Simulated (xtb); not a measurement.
# GFN1-xTB run of doublet C2H6SeSi+


Program for the calculation: xtb 6.7.1.

4 further runs of the same task are left out: 4 set aside as unsound or not needed.

## (1) The molecule

C2H6SeSi+ has 10 atoms, charge +1, and is taken as a doublet. SMILES of the parent species: `C[SiH]1C[Se]1`. Geometry: optimised at GFN2-xTB.

Bond lengths: C1–Si2 1.890 Å, Si2–C3 1.870 Å, Si2–Se4 2.277 Å, C3–Se4 2.019 Å, C1–H5 1.086 Å, C1–H6 1.085 Å, C1–H7 1.086 Å, Si2–H8 1.455 Å, C3–H9 1.081 Å, C3–H10 1.080 Å. Some angles: C1–Si2–C3 119.2°, C1–Si2–Se4 118.1°, C3–Si2–Se4 57.3°, Si2–C3–Se4 71.5°, Si2–Se4–C3 51.2°, C1–Si2–H8 117.1°, C3–Si2–H8 116.8°, Se4–Si2–H8 114.8°, Si2–C1–H5 110.7°, Si2–C1–H6 111.1°.

## (2) Energy and forces at GFN1-xTB

Input file struc.xyz:

```xyz
10
start
C     -1.21389800     0.69237700    -0.78058300
Si    -0.20903200    -0.64378000     0.10137400
C      1.39653500    -0.17504500     0.93746100
Se     1.82897600    -1.19108000    -0.75285100
H     -1.76372800     0.26949400    -1.61586900
H     -1.93153200     1.15085500    -0.10761100
H     -0.56391700     1.47158600    -1.16855100
H     -0.94822700    -1.75718900     0.67790600
H      1.76210800     0.84145000     0.89491200
H      1.72581400    -0.70976900     1.81671300
```

Started as:

```sh
xtb --chrg 1 -u 1 --molden --gfn 1 --grad -P 1 -- struc.xyz > xtb.out
```

The program printed:

```text
* xtb version 6.7.1
[...]
          :  # basis functions                  40          :
[...]
          :  # electrons                        23          :
[...]
          :  Hamiltonian                  GFN1-xTB          :
[...]
          :  net charge                          1          :
          :  unpaired electrons                  1          :
[...]
   *** convergence criteria satisfied after 14 iterations ***
[...]
         ::                     SUMMARY                     ::
         :::::::::::::::::::::::::::::::::::::::::::::::::::::
         :: total energy             -12.153755476971 Eh    ::
         :: gradient norm              0.036349767253 Eh/a0 ::
         :: HOMO-LUMO gap              4.850548081561 eV    ::
         ::.................................................::
         :: SCC energy               -12.282471947058 Eh    ::
         :: -> electrostatic           0.097789959444 Eh    ::
         :: repulsion energy           0.132330498911 Eh    ::
         :: dispersion energy         -0.003614028824 Eh    ::
         :: halogen bond corr.         0.000000000000 Eh    ::
         :: add. restraining           0.000000000000 Eh    ::
         :: total charge               1.000000000000 e     ::
         :::::::::::::::::::::::::::::::::::::::::::::::::::::
[...]
        12        1.2744           -0.6195571             -16.8590 (HOMO)
        13                         -0.4413028             -12.0085 (LUMO)
[...]
     #   Z sym  total        # sym  WBO       # sym  WBO       # sym  WBO
 ---------------------------------------------------------------------------
     1   6 C    3.955 --     2 Si   1.103     7 H    0.917     5 H    0.912
                             6 H    0.910
     2  14 Si   4.073 --     1 C    1.103     4 Se   0.935     8 H    0.885
                             3 C    0.876
     3   6 C    3.758 --     4 Se   0.947     9 H    0.940    10 H    0.931
                             2 Si   0.876
     4  34 Se   1.955 --     3 C    0.947     2 Si   0.935
     5   1 H    0.985 --     1 C    0.912
     6   1 H    0.981 --     1 C    0.910
     7   1 H    0.989 --     1 C    0.917
     8   1 H    0.986 --     2 Si   0.885
     9   1 H    0.983 --     3 C    0.940
    10   1 H    0.978 --     3 C    0.931
[...]
          | TOTAL ENERGY              -12.153755476971 Eh   |
          | GRADIENT NORM               0.036349767253 Eh/α |
          | HOMO-LUMO GAP               4.850548081561 eV   |
           -------------------------------------------------
[...]
```

Standard error:

```text
normal termination of xtb
```

Run time: 0.035 s. Hardware: 1 thread of Intel Xeon 6975P-C (Granite Rapids), shared host.

## (3) Energy and gradient at GFN1-xTB (ddCOSMO furane)

Input file input.inp:

```
$chrg 1
$spin 1
$end
```

Input file start.xyz:

```xyz
10
C2H6SeSi
C     -1.21389800     0.69237700    -0.78058300
Si    -0.20903200    -0.64378000     0.10137400
C      1.39653500    -0.17504500     0.93746100
Se     1.82897600    -1.19108000    -0.75285100
H     -1.76372800     0.26949400    -1.61586900
H     -1.93153200     1.15085500    -0.10761100
H     -0.56391700     1.47158600    -1.16855100
H     -0.94822700    -1.75718900     0.67790600
H      1.76210800     0.84145000     0.89491200
H      1.72581400    -0.70976900     1.81671300
```

Started as:

```sh
xtb start.xyz --grad -I input.inp --gfn 1 --molden --cosmo furane --parallel 1 | tee out.txt
```

The program printed:

```text
* xtb version 6.7.1
[...]
      * Solvation model:               COSMO
        Solvent                        furane
[...]
        Solvent mass                       6.8070E+01 g/mol
[...]
          :  # basis functions                  40          :
[...]
          :  # electrons                        23          :
[...]
          :  Hamiltonian                  GFN1-xTB          :
[...]
          :  net charge                          1          :
          :  unpaired electrons                  1          :
[...]
   *** convergence criteria satisfied after 13 iterations ***
[...]
         ::                     SUMMARY                     ::
         :::::::::::::::::::::::::::::::::::::::::::::::::::::
         :: total energy             -12.228859206508 Eh    ::
         :: total w/o Gsasa/hb       -12.214054303678 Eh    ::
         :: gradient norm              0.034854807198 Eh/a0 ::
         :: HOMO-LUMO gap              4.848644946331 eV    ::
         ::.................................................::
         :: SCC energy               -12.357575676595 Eh    ::
         :: -> electrostatic           0.097954845291 Eh    ::
         :: -> Gsolv                  -0.075355738049 Eh    ::
         ::    -> Gelec               -0.060550835219 Eh    ::
         ::    -> Gsasa               -0.014804902830 Eh    ::
         ::    -> Ghb                  0.000000000000 Eh    ::
         ::    -> Gshift               0.000000000000 Eh    ::
         :: repulsion energy           0.132330498911 Eh    ::
         :: dispersion energy         -0.003614028824 Eh    ::
         :: halogen bond corr.         0.000000000000 Eh    ::
[...]
        12        1.2424           -0.4992018             -13.5840 (HOMO)
        13                         -0.3210173              -8.7353 (LUMO)
[...]
     #   Z sym  total        # sym  WBO       # sym  WBO       # sym  WBO
 ---------------------------------------------------------------------------
     1   6 C    3.957 --     2 Si   1.096     7 H    0.918     5 H    0.916
                             6 H    0.915
     2  14 Si   4.050 --     1 C    1.096     4 Se   0.933     8 H    0.885
                             3 C    0.866
     3   6 C    3.763 --     4 Se   0.960     9 H    0.941    10 H    0.933
                             2 Si   0.866
     4  34 Se   1.966 --     3 C    0.960     2 Si   0.933
     5   1 H    0.988 --     1 C    0.916
     6   1 H    0.985 --     1 C    0.915
     7   1 H    0.990 --     1 C    0.918
     8   1 H    0.987 --     2 Si   0.885
     9   1 H    0.983 --     3 C    0.941
    10   1 H    0.980 --     3 C    0.933
[...]
          | TOTAL ENERGY              -12.228859206508 Eh   |
          | GRADIENT NORM               0.034854807198 Eh/α |
          | HOMO-LUMO GAP               4.848644946331 eV   |
           -------------------------------------------------
[...]
```

Standard error:

```text
normal termination of xtb
```

It took 0.095 s on 1 thread of Intel Xeon 6975P-C (Granite Rapids), shared host.

## (4) Results

Level: GFN1-xTB.

| quantity | value |
| --- | --- |
| gas phase: total energy | -12.15376 Eh |
| gas phase: HOMO energy (partly filled) | -16.86 eV |
| gas phase: LUMO energy | -12.01 eV |
| gas phase: dispersion energy | -9.49 kJ/mol |
| gas phase: largest force on an atom | 1.014 eV/Å |
| ddCOSMO, furane: total energy | -12.22886 Eh |
| ddCOSMO, furane: HOMO energy (partly filled) | -13.58 eV |
| ddCOSMO, furane: LUMO energy | -8.74 eV |
| ddCOSMO, furane: dispersion energy | -9.49 kJ/mol |
| ddCOSMO, furane: solvent term in the energy | -197.8 kJ/mol |
| ddCOSMO, furane: largest force on an atom | 0.977 eV/Å |
| energy change from gas to solvent at fixed shape | -2.044 eV |

The solvent model (ddCOSMO, furane) lowers the energy by 2.04 eV (−47 kcal/mol) at the same shape. Mulliken charges (gas phase) run from -0.17 on C1 to +0.46 on Si2. Mulliken charges (ddCOSMO, furane) run from -0.16 on C1 to +0.49 on Si2.
